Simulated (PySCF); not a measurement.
# From one method to the next for RbNa, part 2 of 3

PySCF 2.14.0; each run moves one setting of the base script, with the edits that it forces. The steps go on from the part before.

### Step 4. Geometry optimisation

Variant 2 changes step after the SCF: mp2 → optimize.

input.py reads:

```python
from pyscf import gto, scf
from pyscf.geomopt.geometric_solver import optimize

mol = gto.M(
    atom='Rb 0 0 0; Na 0 0 4.18',
    basis='jorge-dzp',
    charge=0,
    spin=0,
    verbose=4,
)
mf = scf.RHF(mol)
mf.kernel()
mol_eq = optimize(mf, maxsteps=30)
print('optimised geometry (angstrom)')
print(mol_eq.tostring('raw'))
print('orbital energies (hartree):', mf.mo_energy[..., max(0, mol.nelec[1]-3):mol.nelec[0]+3].round(4))
```

Run with:

```sh
> OMP_NUM_THREADS=1 python input.py
```

Output:

```text
PySCF version 2.14.0

[INPUT] verbose = 4
[INPUT] num. atoms = 2
[INPUT] num. electrons = 48
[INPUT] charge = 0
[INPUT] spin (= nelec alpha-beta = 2S) = 0
[INPUT] symmetry False subgroup None
[INPUT] Mole.unit = angstrom
[INPUT] Symbol           X                Y                Z      unit          X                Y                Z       unit  Magmom
[INPUT]  1 Rb     0.000000000000   0.000000000000   0.000000000000 AA    0.000000000000   0.000000000000   0.000000000000 Bohr   0.0
[INPUT]  2 Na     0.000000000000   0.000000000000   4.180000000000 AA    0.000000000000   0.000000000000   7.899055200682 Bohr   0.0

nuclear repulsion = 51.5251494843158
number of shells = 28
number of NR pGTOs = 138
number of NR cGTOs = 60
basis = jorge-dzp
ecp = {}

******** <class 'pyscf.scf.hf.RHF'> ********
method = RHF
initial guess = minao
damping factor = 0
level_shift factor = 0
DIIS = <class 'pyscf.scf.diis.CDIIS'>
diis_start_cycle = 1
diis_space = 8
diis_damp = 0
SCF conv_tol = 1e-09
SCF conv_tol_grad = None
SCF max_cycles = 50
direct_scf = True
direct_scf_tol = 1e-13
Set gradient conv threshold to 3.16228e-05
Initial guess from minao.
init E= -3095.08772653887
  HOMO = -0.112695256257125  LUMO = -0.0292765221357879  gap/eV = 2.26994
cycle= 1 E= -3099.8997753018  delta_E= -4.81  |g|= 0.696  |ddm|= 1.63
  HOMO = -0.134381878716153  LUMO = -0.00860980557380206  gap/eV = 3.42243
cycle= 2 E= -3099.90505722908  delta_E= -0.00528  |g|= 0.0675  |ddm|= 0.15
  HOMO = -0.1359548664627  LUMO = -0.0060466503268938  gap/eV = 3.53498
cycle= 3 E= -3099.9052921124  delta_E= -0.000235  |g|= 0.00553  |ddm|= 0.0516
  HOMO = -0.135404948103301  LUMO = -0.00552820505593909  gap/eV = 3.53413
cycle= 4 E= -3099.90533537074  delta_E= -4.33e-05  |g|= 0.00191  |ddm|= 0.0251
  HOMO = -0.13524117015673  LUMO = -0.0052247834393393  gap/eV = 3.53793
cycle= 5 E= -3099.90534721641  delta_E= -1.18e-05  |g|= 0.000516  |ddm|= 0.0187
  HOMO = -0.135132821208627  LUMO = -0.00520570272441895  gap/eV = 3.53550
cycle= 6 E= -3099.9053480039  delta_E= -7.87e-07  |g|= 0.000112  |ddm|= 0.00544
  HOMO = -0.135122858258489  LUMO = -0.0052250457785932  gap/eV = 3.53470
cycle= 7 E= -3099.90534806086  delta_E= -5.7e-08  |g|= 2.28e-05  |ddm|= 0.00168
  HOMO = -0.135122463131244  LUMO = -0.0052285985706759  gap/eV = 3.53459
cycle= 8 E= -3099.9053480629  delta_E= -2.05e-09  |g|= 3.5e-06  |ddm|= 0.000377
  HOMO = -0.135123245158126  LUMO = -0.00522866080728931  gap/eV = 3.53461
cycle= 9 E= -3099.90534806294  delta_E= -3.73e-11  |g|= 5.59e-07  |ddm|= 5.3e-05
  HOMO = -0.135123228936067  LUMO = -0.00522875221808752  gap/eV = 3.53461
Extra cycle  E= -3099.90534806294  delta_E= -3.18e-12  |g|= 2.39e-07  |ddm|= 6.79e-06
converged SCF energy = -3099.90534806294
Create scanner for <class 'pyscf.grad.rhf.Gradients'>
Create scanner for <class 'pyscf.scf.hf.RHF'>
input.py

Current date and time:

#|     Arguments passed to driver run_optimizer():      |#
logIni                    <dir>
maxiter                   30
----------------------------------------------------------
Custom engine selected.
Bonds will be generated from interatomic distances less than 1.20 times sum of covalent radii
Creating artificial bond to isolated atom: 1-2
Creating artificial bond to isolated atom: 2-1
6 internal coordinates being used (instead of 6 Cartesians)
Internal coordinate system (atoms numbered from 1):
Distance 1-2
Translation-X 1-2
Translation-Y 1-2
Translation-Z 1-2
Rotation-A 1-2
Rotation-B 1-2
Rotation-C 1-2
> ===== Optimization Info: ====
> Job type: Energy minimization
> Maximum number of optimization cycles: 30
> Initial / maximum trust radius (Angstrom): 0.100 / 0.300
> Convergence Criteria:
> Will converge when all 5 criteria are reached:
>  |Delta-E| < 1.00e-06
>  RMS-Grad  < 3.00e-04
>  Max-Grad  < 4.50e-04
>  RMS-Disp  < 1.20e-03
>  Max-Disp  < 1.80e-03
> === End Optimization Info ===

Geometry optimization cycle 1
Cartesian coordinates (Angstrom)
 Atom        New coordinates             dX        dY        dZ
  Rb   0.000000   0.000000   0.000000    0.000000  0.000000  0.000000
  Na   0.000000   0.000000   4.180000    0.000000  0.000000  0.000000

WARN: Mole.unit (angstrom) is changed to Bohr

New geometry
   1 Rb     0.000000000000   0.000000000000   0.000000000000 AA    0.000000000000   0.000000000000   0.000000000000 Bohr
   2 Na     0.000000000000   0.000000000000   4.180000000000 AA    0.000000000000   0.000000000000   7.899055200682 Bohr

******** <class 'pyscf.scf.hf.RHF_Scanner'> ********
method = RHF_Scanner
initial guess = minao
damping factor = 0
level_shift factor = 0
DIIS = <class 'pyscf.scf.diis.CDIIS'>
diis_start_cycle = 1
diis_space = 8
diis_damp = 0
SCF conv_tol = 1e-09
SCF conv_tol_grad = None
SCF max_cycles = 50
direct_scf = True
direct_scf_tol = 1e-13
Set gradient conv threshold to 3.16228e-05
init E= -3099.90534806294
  HOMO = -0.13512323611771  LUMO = -0.00522878344395802  gap/eV = 3.53461
cycle= 1 E= -3099.90534806294  delta_E= 4.09e-12  |g|= 1.14e-07  |ddm|= 3.02e-06
  HOMO = -0.13512323538817  LUMO = -0.00522879763072315  gap/eV = 3.53461
Extra cycle  E= -3099.90534806294  delta_E= -1.82e-12  |g|= 5.38e-08  |ddm|= 1.37e-06
converged SCF energy = -3099.90534806294

******** <class 'pyscf.grad.rhf.Gradients_Scanner'> for <class 'pyscf.scf.hf.RHF_Scanner'> ********
unit = Eh/Bohr
--------------- RHF_Scanner gradients ---------------
         x                y                z
0 Rb    -0.0000000000    -0.0000000000    -0.0035361438
1 Na     0.0000000000     0.0000000000     0.0035361438
----------------------------------------------
cycle 1: E = -3099.90534806  dE = -3099.91  norm(grad) = 0.00500086
Step    0 : Gradient = 3.536e-03/3.536e-03 (rms/max) Energy = -3099.9053480629
Hessian Eigenvalues: 5.00000e-02 5.00000e-02 5.00000e-02 ... 5.00000e-02 5.00000e-02 1.00000e-01

Geometry optimization cycle 2
Cartesian coordinates (Angstrom)
 Atom        New coordinates             dX        dY        dZ
  Rb   0.000000   0.000000   0.009356    0.000000  0.000000  0.009356
  Na  -0.000000  -0.000000   4.170644   -0.000000 -0.000000 -0.009356
New geometry
   1 Rb     0.000000000000   0.000000000000   0.009356233448 AA    0.000000000000   0.000000000000   0.017680718773 Bohr
   2 Na    -0.000000000000  -0.000000000000   4.170643766552 AA   -0.000000000000  -0.000000000000   7.881374481907 Bohr

******** <class 'pyscf.scf.hf.RHF_Scanner'> ********
method = RHF_Scanner
initial guess = minao
damping factor = 0
level_shift factor = 0
DIIS = <class 'pyscf.scf.diis.CDIIS'>
diis_start_cycle = 1
diis_space = 8
diis_damp = 0
SCF conv_tol = 1e-09
SCF conv_tol_grad = None
SCF max_cycles = 50
direct_scf = True
direct_scf_tol = 1e-13
Set gradient conv threshold to 3.16228e-05
init E= -3099.90563837731
  HOMO = -0.135132606681699  LUMO = -0.00482809420838937  gap/eV = 3.54577
cycle= 1 E= -3099.90547043195  delta_E= 0.000168  |g|= 0.000298  |ddm|= 0.00445
  HOMO = -0.135387138067616  LUMO = -0.00511189519003497  gap/eV = 3.54497
cycle= 2 E= -3099.90547055745  delta_E= -1.25e-07  |g|= 0.000111  |ddm|= 0.00239
  HOMO = -0.135350562313716  LUMO = -0.00510648919368151  gap/eV = 3.54412
cycle= 3 E= -3099.90547057076  delta_E= -1.33e-08  |g|= 3.39e-05  |ddm|= 0.000848
  HOMO = -0.135338950458426  LUMO = -0.00510078599207398  gap/eV = 3.54396
cycle= 4 E= -3099.90547057342  delta_E= -2.66e-09  |g|= 7.3e-06  |ddm|= 0.000577
  HOMO = -0.135336894128868  LUMO = -0.00509966434751796  gap/eV = 3.54394
cycle= 5 E= -3099.90547057352  delta_E= -9.87e-11  |g|= 9.93e-07  |ddm|= 0.000149
  HOMO = -0.135336919927109  LUMO = -0.00509957652338711  gap/eV = 3.54394
Extra cycle  E= -3099.90547057353  delta_E= -1.09e-11  |g|= 3.97e-07  |ddm|= 1.45e-05
converged SCF energy = -3099.90547057353

******** <class 'pyscf.grad.rhf.Gradients_Scanner'> for <class 'pyscf.scf.hf.RHF_Scanner'> ********
unit = Eh/Bohr
--------------- RHF_Scanner gradients ---------------
         x                y                z
0 Rb     0.0000000000    -0.0000000000    -0.0033921592
1 Na    -0.0000000000     0.0000000000     0.0033921592
----------------------------------------------
cycle 2: E = -3099.90547057  dE = -0.000122511  norm(grad) = 0.00479724
Step    1 : Displace = 9.356e-03/9.356e-03 (rms/max) Trust = 1.000e-01 (=) Grad = 3.392e-03/3.392e-03 (rms/max) E (change) = -3099.9054705735 (-1.225e-04) Quality = 1.959
Hessian Eigenvalues: 4.07180e-03 5.00000e-02 5.00000e-02 ... 5.00000e-02 5.00000e-02 5.00000e-02

Geometry optimization cycle 3
Cartesian coordinates (Angstrom)
 Atom        New coordinates             dX        dY        dZ
  Rb  -0.000000   0.000000   0.150778   -0.000000  0.000000  0.141421
  Na   0.000000  -0.000000   4.029222    0.000000 -0.000000 -0.141421
New geometry
   1 Rb    -0.000000000000   0.000000000000   0.150777589693 AA   -0.000000000000   0.000000000000   0.284928350242 Bohr
   2 Na     0.000000000000  -0.000000000000   4.029222410314 AA    0.000000000000  -0.000000000000   7.614126850453 Bohr

******** <class 'pyscf.scf.hf.RHF_Scanner'> ********
method = RHF_Scanner
initial guess = minao
damping factor = 0
level_shift factor = 0
DIIS = <class 'pyscf.scf.diis.CDIIS'>
diis_start_cycle = 1
diis_space = 8
diis_damp = 0
SCF conv_tol = 1e-09
SCF conv_tol_grad = None
SCF max_cycles = 50
direct_scf = True
direct_scf_tol = 1e-13
Set gradient conv threshold to 3.16228e-05
init E= -3099.90992465005
  HOMO = -0.135554971912547  LUMO = 0.000735384042416604  gap/eV = 3.70865
cycle= 1 E= -3099.90656041373  delta_E= 0.00336  |g|= 0.00456  |ddm|= 0.0756
  HOMO = -0.139336795370901  LUMO = -0.00341980315337787  gap/eV = 3.69849
cycle= 2 E= -3099.90658820816  delta_E= -2.78e-05  |g|= 0.00169  |ddm|= 0.0377
  HOMO = -0.138796320104554  LUMO = -0.00332178149559162  gap/eV = 3.68645
cycle= 3 E= -3099.90659138577  delta_E= -3.18e-06  |g|= 0.000517  |ddm|= 0.0143
  HOMO = -0.13864729573488  LUMO = -0.00323476088710881  gap/eV = 3.68476
cycle= 4 E= -3099.90659200265  delta_E= -6.17e-07  |g|= 0.000127  |ddm|= 0.00933
  HOMO = -0.138609199146827  LUMO = -0.00321698320109703  gap/eV = 3.68421
cycle= 5 E= -3099.90659203406  delta_E= -3.14e-08  |g|= 1.57e-05  |ddm|= 0.00279
  HOMO = -0.138609255480057  LUMO = -0.00321538778193378  gap/eV = 3.68425
cycle= 6 E= -3099.90659203467  delta_E= -6.04e-10  |g|= 3.4e-06  |ddm|= 0.000346
  HOMO = -0.138609420039313  LUMO = -0.00321513844014118  gap/eV = 3.68427
Extra cycle  E= -3099.9065920347  delta_E= -2.73e-11  |g|= 1.54e-06  |ddm|= 4.12e-05
converged SCF energy = -3099.9065920347

******** <class 'pyscf.grad.rhf.Gradients_Scanner'> for <class 'pyscf.scf.hf.RHF_Scanner'> ********
unit = Eh/Bohr
--------------- RHF_Scanner gradients ---------------
         x                y                z
0 Rb     0.0000000000     0.0000000000    -0.0005968404
1 Na    -0.0000000000    -0.0000000000     0.0005968404
----------------------------------------------
cycle 3: E = -3099.90659203  dE = -0.00112146  norm(grad) = 0.00084406
Step    2 : Displace = 1.414e-01/1.414e-01 (rms/max) Trust = 1.414e-01 (+) Grad = 5.968e-04/5.968e-04 (rms/max) E (change) = -3099.9065920347 (-1.121e-03) Quality = 0.911
Hessian Eigenvalues: 5.22983e-03 5.00000e-02 5.00000e-02 ... 5.00000e-02 5.00000e-02 5.00000e-02

Geometry optimization cycle 4
Cartesian coordinates (Angstrom)
 Atom        New coordinates             dX        dY        dZ
  Rb  -0.000000   0.000000   0.180973   -0.000000  0.000000  0.030195
  Na   0.000000  -0.000000   3.999027    0.000000 -0.000000 -0.030195
New geometry
   1 Rb    -0.000000000000   0.000000000000   0.180973063890 AA   -0.000000000000   0.000000000000   0.341989526675 Bohr
   2 Na     0.000000000000  -0.000000000000   3.999026936120 AA    0.000000000000  -0.000000000000   7.557065674026 Bohr

******** <class 'pyscf.scf.hf.RHF_Scanner'> ********
method = RHF_Scanner
initial guess = minao
damping factor = 0
level_shift factor = 0
DIIS = <class 'pyscf.scf.diis.CDIIS'>
diis_start_cycle = 1
diis_space = 8
diis_damp = 0
SCF conv_tol = 1e-09
SCF conv_tol_grad = None
SCF max_cycles = 50
direct_scf = True
direct_scf_tol = 1e-13
Set gradient conv threshold to 3.16228e-05
init E= -3099.90652675827
  HOMO = -0.138856760446634  LUMO = -0.00213131153390611  gap/eV = 3.72049
cycle= 1 E= -3099.90661547606  delta_E= -8.87e-05  |g|= 0.000972  |ddm|= 0.0193
  HOMO = -0.139442933262048  LUMO = -0.00286115348491825  gap/eV = 3.71658
cycle= 2 E= -3099.90661659937  delta_E= -1.12e-06  |g|= 0.000303  |ddm|= 0.00765
  HOMO = -0.139336594836455  LUMO = -0.00284687599883532  gap/eV = 3.71407
cycle= 3 E= -3099.90661673888  delta_E= -1.4e-07  |g|= 8.47e-05  |ddm|= 0.00354
  HOMO = -0.139321643817371  LUMO = -0.0028367530906577  gap/eV = 3.71394
cycle= 4 E= -3099.90661675412  delta_E= -1.52e-08  |g|= 2.57e-05  |ddm|= 0.0015
  HOMO = -0.1393135598554  LUMO = -0.00283408547353922  gap/eV = 3.71380
cycle= 5 E= -3099.90661675542  delta_E= -1.29e-09  |g|= 3.69e-06  |ddm|= 0.000575
  HOMO = -0.139313615342086  LUMO = -0.00283363038140291  gap/eV = 3.71381
cycle= 6 E= -3099.90661675545  delta_E= -3.73e-11  |g|= 7.94e-07  |ddm|= 8.09e-05
  HOMO = -0.13931364675383  LUMO = -0.00283356608472818  gap/eV = 3.71381
Extra cycle  E= -3099.90661675545  delta_E= 3.64e-12  |g|= 3.71e-07  |ddm|= 9.54e-06
converged SCF energy = -3099.90661675545

******** <class 'pyscf.grad.rhf.Gradients_Scanner'> for <class 'pyscf.scf.hf.RHF_Scanner'> ********
unit = Eh/Bohr
--------------- RHF_Scanner gradients ---------------
         x                y                z
0 Rb    -0.0000000000     0.0000000000     0.0001752339
1 Na     0.0000000000    -0.0000000000    -0.0001752339
----------------------------------------------
cycle 4: E = -3099.90661676  dE = -2.47208e-05  norm(grad) = 0.000247818
Step    3 : Displace = 3.020e-02/3.020e-02 (rms/max) Trust = 2.000e-01 (+) Grad = 1.752e-04/1.752e-04 (rms/max) E (change) = -3099.9066167554 (-2.472e-05) Quality = 0.726
Hessian Eigenvalues: 6.76532e-03 5.00000e-02 5.00000e-02 ... 5.00000e-02 5.00000e-02 5.00000e-02

Geometry optimization cycle 5
Cartesian coordinates (Angstrom)
 Atom        New coordinates             dX        dY        dZ
  Rb  -0.000000   0.000000   0.174120    0.000000 -0.000000 -0.006853
  Na   0.000000  -0.000000   4.005880   -0.000000  0.000000  0.006853
New geometry
   1 Rb    -0.000000000000   0.000000000000   0.174119745836 AA   -0.000000000000   0.000000000000   0.329038632509 Bohr
   2 Na     0.000000000000  -0.000000000000   4.005880254171 AA    0.000000000000  -0.000000000000   7.570016568186 Bohr

******** <class 'pyscf.scf.hf.RHF_Scanner'> ********
method = RHF_Scanner
initial guess = minao
damping factor = 0
level_shift factor = 0
DIIS = <class 'pyscf.scf.diis.CDIIS'>
diis_start_cycle = 1
diis_space = 8
diis_damp = 0
SCF conv_tol = 1e-09
SCF conv_tol_grad = None
SCF max_cycles = 50
direct_scf = True
direct_scf_tol = 1e-13
Set gradient conv threshold to 3.16228e-05
init E= -3099.90668924969
  HOMO = -0.139247079159199  LUMO = -0.00307192456952698  gap/eV = 3.70551
cycle= 1 E= -3099.90661887258  delta_E= 7.04e-05  |g|= 0.000222  |ddm|= 0.0045
  HOMO = -0.139125768626816  LUMO = -0.00291409622159897  gap/eV = 3.70651
cycle= 2 E= -3099.90661892942  delta_E= -5.68e-08  |g|= 6.61e-05  |ddm|= 0.00171
  HOMO = -0.139149052610102  LUMO = -0.00291671024896933  gap/eV = 3.70707
cycle= 3 E= -3099.90661893648  delta_E= -7.06e-09  |g|= 1.8e-05  |ddm|= 0.000811
  HOMO = -0.139152151706917  LUMO = -0.00291867762239109  gap/eV = 3.70710
cycle= 4 E= -3099.90661893716  delta_E= -6.84e-10  |g|= 5.51e-06  |ddm|= 0.000321
  HOMO = -0.139153414828813  LUMO = -0.00291897580794204  gap/eV = 3.70713
Extra cycle  E= -3099.90661893721  delta_E= -4.96e-11  |g|= 2.01e-06  |ddm|= 8.11e-05
converged SCF energy = -3099.90661893721

******** <class 'pyscf.grad.rhf.Gradients_Scanner'> for <class 'pyscf.scf.hf.RHF_Scanner'> ********
unit = Eh/Bohr
--------------- RHF_Scanner gradients ---------------
         x                y                z
0 Rb    -0.0000000000     0.0000000000    -0.0000062561
1 Na     0.0000000000    -0.0000000000     0.0000062561
----------------------------------------------
cycle 5: E = -3099.90661894  dE = -2.18176e-06  norm(grad) = 8.84749e-06
Step    4 : Displace = 6.853e-03/6.853e-03 (rms/max) Trust = 2.000e-01 (=) Grad = 6.256e-06/6.256e-06 (rms/max) E (change) = -3099.9066189372 (-2.182e-06) Quality = 0.961
Hessian Eigenvalues: 7.00685e-03 5.00000e-02 5.00000e-02 ... 5.00000e-02 5.00000e-02 5.00000e-02

Geometry optimization cycle 6
Cartesian coordinates (Angstrom)
 Atom        New coordinates             dX        dY        dZ
  Rb  -0.000000   0.000000   0.174356    0.000000 -0.000000  0.000236
  Na   0.000000  -0.000000   4.005644   -0.000000  0.000000 -0.000236
New geometry
   1 Rb    -0.000000000000   0.000000000000   0.174355985668 AA   -0.000000000000   0.000000000000   0.329485061092 Bohr
   2 Na     0.000000000000  -0.000000000000   4.005644014339 AA    0.000000000000  -0.000000000000   7.569570139605 Bohr

******** <class 'pyscf.scf.hf.RHF_Scanner'> ********
method = RHF_Scanner
initial guess = minao
damping factor = 0
level_shift factor = 0
DIIS = <class 'pyscf.scf.diis.CDIIS'>
diis_start_cycle = 1
diis_space = 8
diis_damp = 0
SCF conv_tol = 1e-09
SCF conv_tol_grad = None
SCF max_cycles = 50
direct_scf = True
direct_scf_tol = 1e-13
Set gradient conv threshold to 3.16228e-05
init E= -3099.90661688023
  HOMO = -0.139155837099874  LUMO = -0.0029109051645741  gap/eV = 3.70741
cycle= 1 E= -3099.90661893989  delta_E= -2.06e-06  |g|= 7.41e-06  |ddm|= 0.000146
  HOMO = -0.139160266687601  LUMO = -0.00291648263638034  gap/eV = 3.70738
cycle= 2 E= -3099.90661893994  delta_E= -5.68e-11  |g|= 2.1e-06  |ddm|= 4.64e-05
  HOMO = -0.139159595464129  LUMO = -0.00291643595397231  gap/eV = 3.70737
Extra cycle  E= -3099.90661893995  delta_E= -1.05e-11  |g|= 6.4e-07  |ddm|= 1.84e-05
converged SCF energy = -3099.90661893995

******** <class 'pyscf.grad.rhf.Gradients_Scanner'> for <class 'pyscf.scf.hf.RHF_Scanner'> ********
unit = Eh/Bohr
--------------- RHF_Scanner gradients ---------------
         x                y                z
0 Rb    -0.0000000000    -0.0000000000     0.0000000884
1 Na     0.0000000000     0.0000000000    -0.0000000884
----------------------------------------------
cycle 6: E = -3099.90661894  dE = -2.74349e-09  norm(grad) = 1.25003e-07
Step    5 : Displace = 2.362e-04/2.362e-04 (rms/max) Trust = 2.828e-01 (+) Grad = 8.839e-08/8.839e-08 (rms/max) E (change) = -3099.9066189400 (-2.743e-09) Quality = 0.982
Hessian Eigenvalues: 7.00685e-03 5.00000e-02 5.00000e-02 ... 5.00000e-02 5.00000e-02 5.00000e-02
Converged! =D

    #| If this code has benefited your research, please support us by citing: |#
    #| Wang, L.-P.; Song, C.C. (2016) "Geometry optimization made simple with |#
    #| translation and rotation coordinates", J. Chem, Phys. 144, 214108.     |#
    #|                                     |#
optimised geometry (angstrom)
Rb         -0.00000000        0.00000000        0.17435599
Na          0.00000000       -0.00000000        4.00564401
orbital energies (hartree): [-0.821  -0.8192 -0.1351 -0.0052  0.0157  0.0157]
```

Run time: 16 s. Hardware: 1 thread of Arm Neoverse V1, shared host; peak memory 0.16 GiB.

Result: at the starting geometry E(SCF) = -3099.905348 Eh (no change), 9 cycles, optimised bond 3.831 Å in 6 steps; the optimisation lowers the energy by 0.035 eV.

The steps of the relaxation:

```csv
step,energy from step 1 (hartree)
1,0.000000
2,-0.000123
3,-0.001244
4,-0.001269
5,-0.001271
6,-0.001271
```

The bond:

```csv
bond,before (Å),after (Å),change (Å)
Rb1–Na2,4.180,3.831,-0.349
```

(Continued in part 3 of 3.)
